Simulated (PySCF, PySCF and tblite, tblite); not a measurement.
# C₇H₁₄N₂: a path driven as rotation about a bond, and NMR exchange, part 2 of 2

PySCF and tblite. Atoms count from 0.

### Step 8. Shieldings, end: PBE0/pcSseg-1

Job settings and geometry (Å):

```
{"job": {"kind": "nmr", "xc": "PBE0", "basis": "pcSseg-1", "pop": false}, "charge": 0, "multiplicity": 1}
C      3.182986    -0.984988     1.162788
N      1.753709    -1.004403     1.060272
C      1.133858    -0.274038     0.218314
C      1.828607     0.627615    -0.775818
C     -0.306720    -0.423143     0.209065
C     -1.263076     0.445273    -0.178539
C     -1.030351     1.853059    -0.650980
N     -2.602348     0.136403    -0.086913
C     -3.086613    -1.199691     0.148539
H      3.460089    -1.604931     2.015909
H      3.581727     0.024478     1.315629
H      3.658812    -1.399147     0.266023
H      1.183737     0.872181    -1.612162
H      2.161435     1.546467    -0.291916
H      2.714558     0.120421    -1.158488
H     -0.616218    -1.358919     0.648349
H     -1.866203     2.482119    -0.347645
H     -0.956157     1.894460    -1.738533
H     -0.123528     2.264902    -0.223179
H     -3.213435     0.726421    -0.628823
H     -2.773006    -1.536848     1.137627
H     -2.716162    -1.916362    -0.594296
H     -4.174014    -1.188895     0.117477
```

Standard output:

```text
coarse grid: 18408 points
cycle   1  E = -383.9935675178  dE =  1.129e+00  |g| = 5.458e-01  |ddm| = 4.272e+00
cycle   2  E = -383.9181171676  dE =  7.545e-02  |g| = 7.912e-01  |ddm| = 1.795e+00
cycle   3  E = -384.0666640055  dE = -1.485e-01  |g| = 2.007e-01  |ddm| = 1.179e+00
cycle   4  E = -384.0759510640  dE = -9.287e-03  |g| = 4.181e-02  |ddm| = 2.201e-01
cycle   5  E = -384.0763404709  dE = -3.894e-04  |g| = 1.191e-02  |ddm| = 6.002e-02
cycle   6  E = -384.0763668813  dE = -2.641e-05  |g| = 5.922e-03  |ddm| = 1.541e-02
cycle   7  E = -384.0763750136  dE = -8.132e-06  |g| = 1.247e-03  |ddm| = 5.992e-03
final grid: 175648 points
cycle   8  E = -384.1278506256  dE = -7.527e-05  |g| = 1.022e-02  |ddm| = 5.553e-02
cycle   9  E = -384.1278451653  dE =  5.460e-06  |g| = 1.153e-02  |ddm| = 2.046e-02
cycle  10  E = -384.1278762155  dE = -3.105e-05  |g| = 1.911e-03  |ddm| = 1.061e-02
cycle  11  E = -384.1278770526  dE = -8.372e-07  |g| = 3.671e-04  |ddm| = 2.003e-03
cycle  12  E = -384.1278770839  dE = -3.127e-08  |g| = 9.911e-05  |ddm| = 4.791e-04
cycle  13  E = -384.1278770857  dE = -1.810e-09  |g| = 4.199e-05  |ddm| = 1.003e-04
cycle  14  E = -384.1278770861  dE = -3.641e-10  |g| = 8.566e-06  |ddm| = 3.713e-05
converged SCF energy = -384.1278770861

GIAO shielding tensors (ppm)
atom      isotropic    diamagn.    paramagn.     s11        s22        s33       span
  0 C      146.514     246.633    -100.119    130.936    134.144    174.461     43.526
  1 N      -92.049     326.221    -418.270   -456.286    -69.061    249.201    705.488
  2 C       15.790     255.870    -240.080    -88.450     10.713    125.107    213.557
  3 C      167.933     253.669     -85.736    157.477    169.448    176.874     19.396
  4 C       75.876     258.016    -182.140     11.623     79.085    136.919    125.295
  5 C       36.712     259.227    -222.515    -60.849     31.938    139.047    199.896
  6 C      164.571     250.688     -86.117    148.601    160.513    184.600     35.999
  7 N      176.894     326.449    -149.555    142.105    160.864    227.714     85.608
  8 C      154.402     245.026     -90.623    129.677    150.518    183.011     53.334
  9 H       27.491      27.944      -0.453     23.642     27.013     31.818      8.176
 10 H       28.760      29.216      -0.456     24.701     28.058     33.521      8.819
 11 H       28.588      28.985      -0.397     25.067     27.437     33.259      8.192
 12 H       29.797      33.841      -4.044     25.216     30.713     33.464      8.248
 13 H       30.014      31.308      -1.294     26.508     28.496     35.039      8.531
 14 H       29.694      31.243      -1.550     25.202     29.270     34.609      9.408
 15 H       26.392      37.534     -11.142     22.741     24.711     31.726      8.985
 16 H       30.282      30.668      -0.386     25.705     29.659     35.481      9.777
 17 H       29.488      30.944      -1.456     26.285     27.480     34.701      8.416
 18 H       29.392      32.675      -3.283     24.296     29.872     34.009      9.713
 19 H       29.215      34.715      -5.500     20.382     31.155     36.108     15.726
 20 H       28.715      30.025      -1.309     24.736     26.445     34.964     10.228
 21 H       29.128      29.983      -0.855     25.215     26.900     35.269     10.053
 22 H       28.963      26.923       2.040     24.434     27.228     35.227     10.793
```

Wall time 37 s (1 thread of Arm Neoverse V2, shared host); peak memory 1 GiB.

Key values: HOMO -5.43 eV, LUMO -0.06 eV; dipole 3.50 D.

### Step 9. Barriers, rates and exchange

Job settings and geometry (Å):

```
{"job": {"smiles": "CN=C(C)C=C(C)NC", "charge": 0, "mult": 1, "motion": "rotation", "what": "diene or enone", "atoms": [2, 4], "drives": [{"terms": [["t", [1, 2, 4, 5], 0.25], ["t", [1, 2, 4, 15], 0.25], ["t", [3, 2, 4, 5], 0.25], ["t", [3, 2, 4, 15], 0.25]], "by": 180, "n": 12}], "study": "path", "level": {"kind": "nmr", "xc": "PBE0", "basis": "pcSseg-1"}, "fields": [90, 100, 300], "first": 3, "seed": 273, "kind": "path"}, "charge": 0, "multiplicity": 1}
C      3.098406     0.643568     0.735195
N      1.674066     0.588705     0.586164
C      1.121710    -0.307321    -0.138886
C      1.919089    -1.354378    -0.885746
C     -0.308908    -0.381963    -0.300819
C     -1.257273     0.403683     0.263068
C     -0.965284     1.551948     1.175038
N     -2.595544     0.185697     0.074063
C     -3.140641    -0.748618    -0.875639
H      3.328688     1.482704     1.392888
H      3.609326     0.799374    -0.222109
H      3.504356    -0.271935     1.181118
H      1.280909    -2.028109    -1.449866
H      2.613311    -0.868480    -1.572204
H      2.510727    -1.938057    -0.179712
H     -0.639283    -1.177122    -0.952729
H     -1.516124     1.440204     2.107875
H     -1.269742     2.488173     0.707136
H      0.102184     1.579306     1.370051
H     -3.201643     0.940841     0.350932
H     -2.801436    -1.759098    -0.640427
H     -2.845343    -0.514506    -1.905510
H     -4.226305    -0.727630    -0.809804
```

Standard output:

```text
stationary points (kcal/mol above the start)
  n  kind          group   xTB      DFT    lowest mode
  0  minimum      C1       0.00     0.00      36.0
  1  saddle       C1       7.08     8.50     -77.9
  2  minimum      C1       4.33     4.03      39.1

GFN2-xTB energies: T/K, barrier G, reaction G (kcal/mol), k forward, k back (1/s)
 150.00     6.79     4.85        398   4.58e+09
 200.00     6.88     4.91   1.25e+05   2.89e+10
 250.00     6.99     4.97      4e+06   8.78e+10
 298.15     7.11     5.01    3.8e+07    1.8e+11
 350.00     7.25     5.06   2.16e+08   3.12e+11
 400.00     7.39     5.09   7.61e+08   4.62e+11
 500.00     7.70     5.15   4.49e+09   8.01e+11

PBE0/pcSseg-1 + D3(BJ) energies: T/K, barrier G, reaction G (kcal/mol), k forward, k back (1/s)
 150.00     8.21     4.54       3.46   1.43e+07
 200.00     8.30     4.60   3.56e+03   3.83e+08
 250.00     8.41     4.66   2.32e+05   2.76e+09
 298.15     8.53     4.71   3.49e+06   9.87e+09
 350.00     8.67     4.75   2.83e+07   2.63e+10
 400.00     8.81     4.79   1.28e+08   5.31e+10
 500.00     9.11     4.85   1.08e+09   1.42e+11
```

Barriers by level (kcal/mol; entropies in cal/(mol K)). Zero-point and thermal terms come from xTB in every row. ΔG‡ leaves symmetry out; the rate counts one path; effective ΔG‡, where given, is the barrier that would give that rate by Eyring's equation alone:

```tsv
level	ΔE‡	with zero-point	ΔH‡	ΔS‡	ΔG‡ (298 K)	ΔE of reaction	k at 298 K (1/s)	effective ΔG‡
GFN2-xTB	7.08	6.66	6.23	-3.0	7.11	4.33	3.8e+07	7.11
PBE0/pcSseg-1 + D3(BJ)	8.50	8.07	7.64	-3.0	8.53	4.03	3.5e+06	8.53
```

Sites that the driver pairs across this motion, and where their lines would merge (no couplings; faster rotations or exchange between molecules can average them sooner):

```tsv
nucleus	sites: shielding (ppm)	proton frequency (MHz)	spread (Hz)	coalescence (K)	lines at 298 K
¹⁵N	N1: -50.6; N1 (end): -92.0	300	1261	not given	–
¹³C	C4: 88.9; C4 (end): 75.9	300	986	not given	–
¹³C	C5: 27.8; C5 (end): 36.7	300	672	not given	–
¹³C	C6: 170.3; C6 (end): 164.6	300	429	not given	–
¹H	H16, H17, H18: 28.72; H16, H17, H18 (end): 29.72	300	300	not given	–
¹³C	C3: 164.0; C3 (end): 167.9	300	299	not given	–
¹⁵N	N7: 168.9; N7 (end): 176.9	300	243	not given	–
¹H	H15: 27.04; H15 (end): 26.39	300	194	not given	–
```

A dash: the driver gave no coalescence for this row (it judged the minor form too scarce).

Rows that set an atom against itself at the end compare its shielding in the two forms.

### Step 10. Outcome

What follows sums up all 2 parts.

| quantity | value |
| --- | --- |
| barrier (PBE0/pcSseg-1 + D3(BJ)) | ΔE‡ 8.5, ΔG‡(298 K) 8.5 kcal/mol |
| barrier (GFN2-xTB) | ΔE‡ 7.1 kcal/mol |
| rate at 298 K | 3.5e+06 s⁻¹ |
| end of the path | 4.0 kcal/mol from the start |

**Reading.** DFT puts the top 8.5 kcal/mol above the start (xTB: 7.1); the rate from the DFT barrier is 3.5e+06 s⁻¹ at 298 K. An error of 1.4 kcal/mol changes that rate tenfold.
